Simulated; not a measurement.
# Al3Ga: the cost of one run

Method: DFT PBE, scalar-relativistic, plane waves, PAW.

1 further run of the same task is left out (it didn't finish).

### 1 The starting structure

It takes space group Pm-3m (No. 221, cubic). The conventional cell has a = 4.003 Å, b = 4.003 Å, c = 4.003 Å, α = 90.00°, β = 90.00°, γ = 90.00°. Around Al (site symmetry 4/mmm) lie 8 Al at 2.83 Å and 4 Ga at 2.83 Å. Ga (site symmetry m-3m) is surrounded by 12 Al at 2.83 Å.

Structure file:

```
CELL_PARAMETERS angstrom
4.00279 0.00000 0.00000
0.00000 4.00279 0.00000
0.00000 0.00000 4.00279
ATOMIC_POSITIONS crystal
Al 0.50000 0.50000 0.00000
Al 0.00000 0.50000 0.50000
Al 0.50000 0.00000 0.50000
Ga 0.00000 0.00000 0.00000
```

This is candidate A: structure listed in a database for this formula (Pm-3m, No. 221).

(A quick probe on a coarse mesh, which set the mesh and smearing, is not shown.)

### 3 Coarse relaxation (candidate A)

Input file input.yaml:

```yaml
crystal:
  lattice:
    - [4.00279187, 0.0, 0.0]
    - [0.0, 4.00279187, 0.0]
    - [0.0, 0.0, 4.00279187]
  atoms:
    - { symbol: Al, position: [0.5, 0.5, 0.0] }
    - { symbol: Al, position: [0.0, 0.5, 0.5] }
    - { symbol: Al, position: [0.5, 0.0, 0.5] }
    - { symbol: Ga, position: [0.0, 0.0, 0.0] }
basis:
  ecutwfc: 420
kpoints:
  mp_grid: { grid: [4, 4, 4] }
hamiltonian:
  xc: pbe
scf:
  occupations: { method: gaussian, width: 0.1 }
  lower_state_search: "off"
output:
  forces: true
  stress: true
  eigenvalues: true
relax:
  adjacent_minimum: "off"
  f_tol: 0.04
  max_steps: 70
  cell: { stress_tol: 0.4 }
```

On the command line:

```bash
$ dft run input.yaml --threads 1 --pin off --max-ram 2560MiB --backend cpu --events-out ev --progress --plain --runs-dir out
```

**Question.** How long does this run take on 1 thread of Arm Neoverse V1, shared host, and how much memory does it need?

About 4.2 s, with a peak of 0.3 GiB.
